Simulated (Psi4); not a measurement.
**SiF4 (silicon tetrafluoride), step by step**

Wanted: a series of 8 runs (MP2/def2-SVPD, UMP2/def2-SVPD) of F4Si. 

Program for the calculation: Psi4 1.11.

## 1. The system as given

SiF4 has 5 atoms, charge 0, and is taken as a singlet. SMILES: `F[Si](F)(F)F`. Geometry: relaxed at PBE0-D4/def2-TZVP. The run starts from this shape.

Bond lengths: F1–Si2 1.562 Å, Si2–F3 1.562 Å, Si2–F4 1.562 Å, Si2–F5 1.562 Å. Angles: F1–Si2–F3 109.5°, F1–Si2–F4 109.5°, F1–Si2–F5 109.5°, F3–Si2–F4 109.5°, F3–Si2–F5 109.5°, F4–Si2–F5 109.5°.

## 2. A geometry optimisation at MP2/def2-SVPD (density fitting, density fitting for correlation) (run 1)

File input.in:

```
memory 1.6 GB

molecule mol {
  F      0.143200    -0.791930     1.338460
  Si     0.000000     0.000000     0.000000
  F     -1.047100     1.144420     0.181750
  F     -0.477230    -0.967810    -1.129040
  F      1.381130     0.615320    -0.391170
  units angstrom
  symmetry c1
}

set basis def2-SVPD
set num_frozen_docc 9

e_tot, wfn = opt('mp2', return_wfn=True)
```

The run is started by

```bash
$ psi4 -n 1 input.in input.out
```

input.out:

```text
Psi4 1.11 release

gradient() will perform analytic gradient computation.
    SCF Algorithm Type (re)set to DF.

   => Loading Basis Set <=

    Name: DEF2-SVPD
    Role: ORBITAL
    Keyword: BASIS

         ---------------------------------------------------------
                                   SCF
                              RHF Reference
                        1 Threads,   1525 MiB Core
         ---------------------------------------------------------

  ==> Geometry <==

    Molecular point group: c1
    Full point group: C1

    Geometry (in Angstrom), charge = 0, multiplicity = 1:

       Center              X                  Y                   Z               Mass
    ------------   -----------------  -----------------  -----------------  -----------------
         F            0.143200000000    -0.791930000000     1.338460000000    18.998403162730
         SI           0.000000000000     0.000000000000     0.000000000000    27.976926534650
         F           -1.047100000000     1.144420000000     0.181750000000    18.998403162730
         F           -0.477230000000    -0.967810000000    -1.129040000000    18.998403162730
         F            1.381130000000     0.615320000000    -0.391170000000    18.998403162730

  Running in c1 symmetry.

  Rotational constants: A =      0.13642  B =      0.13642  C =      0.13642 [cm^-1]
  Rotational constants: A =   4089.80896  B =   4089.68736  C =   4089.67879 [MHz]
  Nuclear repulsion =  271.610939525492370

  Charge       = 0
  Multiplicity = 1
  Electrons    = 50
  Nalpha       = 25
  Nbeta        = 25

  ==> Algorithm <==

  SCF Algorithm Type is DF.
  DIIS enabled.
  MOM disabled.
  Fractional occupation disabled.
  Guess Type is SAD.
  Energy threshold   = 1.00e-10
  Density threshold  = 1.00e-10
  Integral threshold = 1.00e-12

  ==> Primary Basis <==

  Basis Set: DEF2-SVPD
    Blend: DEF2-SVPD
    Number of shells: 46
    Number of basis functions: 116
    Number of Cartesian functions: 126
    Spherical Harmonics?: true
    Max angular momentum: 2

   => Loading Basis Set <=

    Name: (DEF2-SVPD AUX)
    Role: JKFIT
    Keyword: DF_BASIS_SCF

  ==> Integral Setup <==

  DFHelper Memory: AOs need 0.048 GiB; user supplied 1.118 GiB.
  SCF_SUBTYPE=INCORE selected. In-core MEM_DF algorithm will be used.
  Using in-core AOs.

  ==> MemDFJK: Density-Fitted J/K Matrices <==

    J tasked:                   Yes
    K tasked:                   Yes
    wK tasked:                   No
    Memory [MiB]:              1144
    Algorithm:                 Core
    Schwarz Cutoff:           1E-12
    Mask sparsity (%):       0.1486
    Fitting Condition:        1E-10

   => Auxiliary Basis Set <=

  Basis Set: (DEF2-SVPD AUX)
    Blend: DEF2-UNIVERSAL-JKFIT
    Number of shells: 138
    Number of basis functions: 436
    Number of Cartesian functions: 527
    Spherical Harmonics?: true
    Max angular momentum: 4

  Minimum eigenvalue in the overlap matrix is 3.9015301028E-04.
  Reciprocal condition number of the overlap matrix is 5.2686202612E-05.
    Using symmetric orthogonalization.

  ==> Pre-Iterations <==

  SCF Guess: Superposition of Atomic Densities via on-the-fly atomic UHF (no occupation information).

   -------------------------
    Irrep   Nso     Nmo
   -------------------------
     A        116     116
   -------------------------
    Total     116     116
   -------------------------

  ==> Iterations <==

                           Total Energy        Delta E     RMS |[F,P]|

   @DF-RHF iter SAD:  -685.64993951606652   -6.85650e+02   0.00000e+00
   @DF-RHF iter   1:  -686.45795860200633   -8.08019e-01   4.73674e-03 DIIS/ADIIS
   @DF-RHF iter   2:  -686.52797967489323   -7.00211e-02   2.80425e-03 DIIS/ADIIS
   @DF-RHF iter   3:  -686.55962854513564   -3.16489e-02   1.92823e-04 DIIS/ADIIS
   @DF-RHF iter   4:  -686.55987227443450   -2.43729e-04   3.30694e-05 DIIS
   @DF-RHF iter   5:  -686.55988199711919   -9.72268e-06   8.52832e-06 DIIS
   @DF-RHF iter   6:  -686.55988307101734   -1.07390e-06   1.23498e-06 DIIS
   @DF-RHF iter   7:  -686.55988309209374   -2.10764e-08   1.19815e-07 DIIS
   @DF-RHF iter   8:  -686.55988309224426   -1.50521e-10   2.00395e-08 DIIS
   @DF-RHF iter   9:  -686.55988309224847   -4.20641e-12   2.23403e-09 DIIS
   @DF-RHF iter  10:  -686.55988309224790    5.68434e-13   6.92145e-10 DIIS
   @DF-RHF iter  11:  -686.55988309224756    3.41061e-13   1.42591e-10 DIIS
   @DF-RHF iter  12:  -686.55988309224745    1.13687e-13   1.19903e-11 DIIS
  Energy and wave function converged.

  ==> Post-Iterations <==

    Orbital Energies [Eh]
    ---------------------

    Doubly Occupied:

       1A    -68.964898     2A    -26.346342     3A    -26.346301
       4A    -26.346300     5A    -26.346300     6A     -6.311214
       7A     -4.425259     8A     -4.425259     9A     -4.425259
[... 4 lines of this table left out ...]
      22A     -0.720182    23A     -0.687648    24A     -0.687648
      25A     -0.687648

    Virtual:

      26A      0.070032    27A      0.153005    28A      0.153005
      29A      0.153006    30A      0.189073    31A      0.189073
      32A      0.189074    33A      0.243730    34A      0.245497
[... 26 lines of this table left out ...]
     113A      3.812073   114A      4.079367   115A      4.079368
     116A      4.079382

    Final Occupation by Irrep:
              A
    DOCC [    25 ]
    NA   [    25 ]
    NB   [    25 ]

  @DF-RHF Final Energy:  -686.55988309224745

   => Energetics <=

[... 1 line left out ...]
    One-Electron Energy =               -1497.5243512986485257
[... 16 lines left out ...]
 Dipole X            :         -0.0000014            0.0000000           -0.0000014
[... 66 lines left out ...]
  Reference energy  = -686.559883092247446
[... 40 lines left out ...]
    CGRSolver converged.
[... 23 lines left out ...]
	 Same-Spin Energy          =      -0.2421224935750980 [Eh]
[... 2 lines left out ...]
	 Total Energy              =    -687.4248419641994587 [Eh]
[... 7 lines left out ...]
	 SCS Correlation Energy    =      -0.8281111519106990 [Eh]
[... 51 lines left out ...]
	Measures of convergence in internal coordinates in au.
[... 120 lines left out ...]
                           Total Energy        Delta E     RMS |[F,P]|
[... 3 lines left out ...]
   @DF-RHF iter   2:  -686.55866755251373   -2.00567e-04   4.34269e-05 DIIS
[... 2 lines left out ...]
   @DF-RHF iter   5:  -686.55868283446773   -1.31468e-07   1.15828e-06 DIIS
[... 2 lines left out ...]
   @DF-RHF iter   8:  -686.55868285066424   -2.50111e-12   1.80701e-09 DIIS
[... 2 lines left out ...]
  Energy and wave function converged.
[... 13 lines left out ...]
    Nuclear Repulsion Energy =            266.4364195356071718
[... 2 lines left out ...]
    Total Energy =                       -686.5586828506648089
[... 16 lines left out ...]
 Dipole Z            :          0.0000004            0.0000000            0.0000004
[... 40 lines left out ...]
    CGRSolver converged.
[... 16 lines left out ...]
	 Same-Spin Energy          =      -0.2437189891702436 [Eh]
[... 2 lines left out ...]
	 Total Energy              =    -687.4295887200090647 [Eh]
[... 7 lines left out ...]
	 SCS Correlation Energy    =      -0.8338639192655984 [Eh]
[... 51 lines left out ...]
	Measures of convergence in internal coordinates in au.
[... 89 lines left out ...]
                           Total Energy        Delta E     RMS |[F,P]|
[... 3 lines left out ...]
   @DF-RHF iter   2:  -686.55726958486707   -1.61829e-05   1.23660e-05 DIIS
[... 2 lines left out ...]
   @DF-RHF iter   5:  -686.55727081182170   -1.12234e-08   3.25607e-07 DIIS
[... 2 lines left out ...]
   @DF-RHF iter   8:  -686.55727081315013   -4.54747e-13   4.82141e-10 DIIS
[... 5 lines left out ...]
    Final Occupation by Irrep:
[... 10 lines left out ...]
    One-Electron Energy =               -1484.2851132749096905
[... 16 lines left out ...]
 Dipole X            :         -0.0000003           -0.0000001           -0.0000003
[... 28 lines left out ...]
  Reference energy  = -686.557270813149103
[... 28 lines left out ...]
	 Reference Energy          =    -686.5572708131491027 [Eh]
[... 2 lines left out ...]
	 Opposite-Spin Energy      =      -0.6284195974310454 [Eh]
[... 7 lines left out ...]
	 SCS Same-Spin Energy      =      -0.0813899231803870 [Eh]
[... 2 lines left out ...]
	 SCS Total Energy          =    -687.3927642532466962 [Eh]
[... 55 lines left out ...]
	   Step    Total Energy     Delta E     Max Force     RMS Force      Max Disp      RMS Disp
[... 75 lines left out ...]
   @DF-RHF iter   0:  -686.55416873063177   -6.86554e+02   5.42217e-05
[... 2 lines left out ...]
   @DF-RHF iter   3:  -686.55710173194427   -1.07899e-08   3.78707e-07 DIIS
[... 2 lines left out ...]
   @DF-RHF iter   6:  -686.55710173394789   -1.21645e-11   5.32626e-09 DIIS
[... 2 lines left out ...]
  Energy and wave function converged.
[... 34 lines left out ...]
    Nuclear Repulsion Energy =            264.8576818290737265
[... 2 lines left out ...]
    Total Energy =                       -686.5571017339490254
[... 13 lines left out ...]
 L = 1.  Multiply by 2.5417464519 to convert [e a0] to [Debye]
 Dipole X            :         -0.0000001           -0.0000000           -0.0000002
 Dipole Y            :         -0.0000004           -0.0000001           -0.0000005
 Dipole Z            :          0.0000001            0.0000000            0.0000001
 Magnitude           :                                                    0.0000005

 ------------------------------------------------------------------------------------

	total time  =          1 seconds =       0.02 minutes

  //>>>>>>>>>>>>>>>>>>>>>>>>>>>>>>>>>>>//
  //               DFMP2               //
  //<<<<<<<<<<<<<<<<<<<<<<<<<<<<<<<<<<<//

  ==> Geometry <==

    Molecular point group: c1
    Full point group: C1

    Geometry (in Angstrom), charge = 0, multiplicity = 1:

       Center              X                  Y                   Z               Mass
    ------------   -----------------  -----------------  -----------------  -----------------
         F            0.146865683241    -0.812135685429     1.372581422712    18.998403162730
         SI          -0.000000027170    -0.000000065570     0.000000014905    27.976926534650
         F           -1.073792162173     1.173606692047     0.186363910444    18.998403162730
         F           -0.489415278395    -0.992492081177    -1.157819427453    18.998403162730
         F            1.416341797337     0.631021171115    -0.401125927652    18.998403162730

  Nuclear repulsion =  264.857681829073726
  Reference energy  = -686.557101733949025

  => Iterations <=

             Iter  Converged  Remaining    Residual
  CGR           1          0          1   1.052E-01
  CGR           2          0          1   1.585E-02
  CGR           3          0          1   4.342E-03
  CGR           4          0          1   7.594E-04
  CGR           5          0          1   6.704E-05
  CGR           6          0          1   7.061E-06
  CGR           7          0          1   1.096E-06
  CGR           8          1          0   1.252E-07

    CGRSolver converged.

   => Auxiliary Basis Set <=

  Basis Set: (DEF2-SVPD AUX)
    Blend: DEF2-UNIVERSAL-JKFIT
    Number of shells: 138
    Number of basis functions: 436
    Number of Cartesian functions: 527
    Spherical Harmonics?: true
    Max angular momentum: 4

	-----------------------------------------------------------
	 ==================> DF-MP2 Energies <====================
	-----------------------------------------------------------
	 Reference Energy          =    -686.5571017339490254 [Eh]
	 Singles Energy            =      -0.0000000000000000 [Eh]
	 Same-Spin Energy          =      -0.2442157517631757 [Eh]
	 Opposite-Spin Energy      =      -0.6285454829888715 [Eh]
	 Correlation Energy        =      -0.8727612347520471 [Eh]
	 Total Energy              =    -687.4298629687010589 [Eh]
	-----------------------------------------------------------
	 ================> DF-SCS-MP2 Energies <==================
	-----------------------------------------------------------
	 SCS Same-Spin Scale       =       0.3333333333333333 [-]
	 SCS Opposite-Spin Scale   =       1.2000000000000000 [-]
	 SCS Same-Spin Energy      =      -0.0814052505877252 [Eh]
	 SCS Opposite-Spin Energy  =      -0.7542545795866458 [Eh]
	 SCS Correlation Energy    =      -0.8356598301743710 [Eh]
	 SCS Total Energy          =    -687.3927615641233615 [Eh]
	-----------------------------------------------------------

  -Total Gradient:
     Atom            X                  Y                   Z
    ------   -----------------  -----------------  -----------------
       1       -0.000007226220     0.000039486210    -0.000066468251
       2       -0.000000037167    -0.000000108412     0.000000019490
       3        0.000051980282    -0.000056892149    -0.000008868743
       4        0.000023864370     0.000048161538     0.000056034862
       5       -0.000068581264    -0.000030647187     0.000019282645

	total time  =          1 seconds =       0.02 minutes

    			-----------------------------------------

    			 OPTKING 3.0: for geometry optimizations

    			        with contributions from

    			-----------------------------------------

	                            ===> Fragment 1 <==

	 Z (Atomic Numbers)          Masses                          Geom
	       9.000000            18.998403          0.27753592 -1.53471402  2.59380297
	      14.000000            27.976927         -0.00000005 -0.00000012  0.00000003
	       9.000000            18.998403         -2.02917310  2.21779523  0.35217675
	       9.000000            18.998403         -0.92486084 -1.87553822 -2.18796162
	       9.000000            18.998403          2.67649810  1.19245719 -0.75801815

	 - Coordinate -           - BOHR/RAD -       - ANG/DEG -
	 R(1,2)           =         3.026580           1.601597
	 R(2,3)           =         3.026580           1.601597
	 R(2,4)           =         3.026580           1.601597
[... 18 lines of this table left out ...]
	 O(5,2,3,4)       =        -0.955317         -54.735651

	        --- Internal Coordinate Step in ANG or DEG, aJ/ANG or AJ/DEG ---
	-------------------------------------------------------------------------------
	           Coordinate      Previous         Force          Change          New
	           ----------      --------        ------          ------        ------
	               R(1,2)       1.60160        0.00064        0.00009       1.60169
	               R(2,3)       1.60160        0.00064        0.00009       1.60169
	               R(2,4)       1.60160        0.00064        0.00009       1.60169
[... 18 lines of this table left out ...]
	           O(5,2,3,4)     -54.73565        0.00000        0.00002     -54.73563
	-------------------------------------------------------------------------------

	                                 ==> Convergence Check <==

	Measures of convergence in internal coordinates in au.

	Criteria marked as inactive (o), active & met (*), and active & unmet ( ).

	----------------------------------------------------------------------------------------------
	   Step    Total Energy     Delta E     Max Force     RMS Force      Max Disp      RMS Disp
	----------------------------------------------------------------------------------------------
	  Convergence Criteria     1.00e-06 *    3.00e-04 *             o    1.20e-03 *             o
	----------------------------------------------------------------------------------------------
	     4    -687.42986297   -2.79e-06      7.76e-05 *    3.31e-05 o    1.70e-04 *    7.24e-05 o  ~
	----------------------------------------------------------------------------------------------

Next Geometry in Ang
	Fragment 1 (Ang)

	    F   0.1468745849  -0.8121818957   1.3726579382
	   Si  -0.0000000155  -0.0000000312   0.0000000092
	    F  -1.0738521688   1.1736728191   0.1863733822
	    F  -0.4894435637  -0.9925479960  -1.1578837883
	    F   1.4164211759   0.6310571347  -0.4011475484

    Final optimized geometry and variables:
    Molecular point group: c1
    Full point group: C1

    Geometry (in Angstrom), charge = 0, multiplicity = 1:

    F            0.146865683241    -0.812135685429     1.372581422712
    SI          -0.000000027170    -0.000000065570     0.000000014905
    F           -1.073792162173     1.173606692047     0.186363910444
    F           -0.489415278395    -0.992492081177    -1.157819427453
    F            1.416341797337     0.631021171115    -0.401125927652

    Psi4 run time: 0:00:09.38

[set-up sections that repeat, and orbital energies of the middle runs, are left out above]
```

The script printed:

```text
Optimizer: Optimization complete!
```

Wall time 10 s (1 thread of Intel Xeon 6975P-C (Granite Rapids), shared host); peak memory 0.35 GiB.

Step by step:

| step | energy from the first frame kept (eV) | largest force (eV/Å) |
| --- | --- | --- |
| 0 | 0.0000 | 1.7737 |
| 1 | -0.1292 | 0.3925 |
| 2 | -0.1366 | 0.0392 |
| 3 | -0.1366 | 0.0040 |

After the run. Bond lengths: F1–Si2 1.602 Å, Si2–F3 1.602 Å, Si2–F4 1.602 Å, Si2–F5 1.602 Å. Angles: F1–Si2–F3 109.5°, F1–Si2–F4 109.5°, F1–Si2–F5 109.5°, F3–Si2–F4 109.5°, F3–Si2–F5 109.5°, F4–Si2–F5 109.5°.

## 3. The doublet cation: the energy at UMP2/def2-SVPD (density fitting, density fitting for correlation) (run 2)

File f4si.xyz:

```xyz
5
F4Si
F      0.146866    -0.812136     1.372581
Si     0.000000     0.000000     0.000000
F     -1.073792     1.173607     0.186364
F     -0.489415    -0.992492    -1.157819
F      1.416342     0.631021    -0.401126
```

File job.py:

```python
import psi4

psi4.set_memory(1600000000)
psi4.set_num_threads(1)
psi4.set_output_file('f4si.out', False)

with open('f4si.xyz') as f:
    atoms = ''.join(f.readlines()[2:])
molecule = psi4.geometry('1 2\n' + atoms + 'symmetry c1')

options = {'basis': 'def2-SVPD', 'reference': 'uhf', 'num_frozen_docc': 9}
psi4.set_options(options)

e_tot = psi4.energy("mp2", molecule=molecule)
print(f'mp2 energy: {e_tot:.10f} Eh')
```

The run is started by

```bash
$ python job.py
```

f4si.out, cut to the lines that bear on the results:

```text
[...]
  Running in c1 symmetry.
[...]
  Nuclear repulsion =  264.857696746505894
[...]
  Multiplicity = 2
[...]
  Nalpha       = 25
  Nbeta        = 24
[...]
    Number of basis functions: 116
[...]
   @DF-UHF iter   1:  -685.82148379743057   -3.69684e-01   3.92739e-03 DIIS/ADIIS
[...]
   @DF-UHF iter  47:  -685.95264313559471   -5.29781e-11   9.79893e-09 DIIS
[...]
   @S^2 Observed:                8.312574974E-01
[...]
  @DF-UHF Final Energy:  -685.95264313559471
   => Energetics <=
    Nuclear Repulsion Energy =            264.8576967465058942
    One-Electron Energy =               -1468.9609965754007135
    Two-Electron Energy =                 518.1506566932999931
    Total Energy =                       -685.9526431355947125
  UHF NO Occupations:
  HONO-2 :   23  A 1.9994505
  HONO-1 :   24  A 1.9604766
[...]
```

The script printed:

```text
mp2 energy: -686.8037028798 Eh
```

Wall time 3.6 s (1 thread of Intel Xeon 6975P-C (Granite Rapids), shared host); peak memory 0.24 GiB.

Runs 3 to 4 aren't shown in full; the table further down has their settings and results.

[end of part 1 of 3]
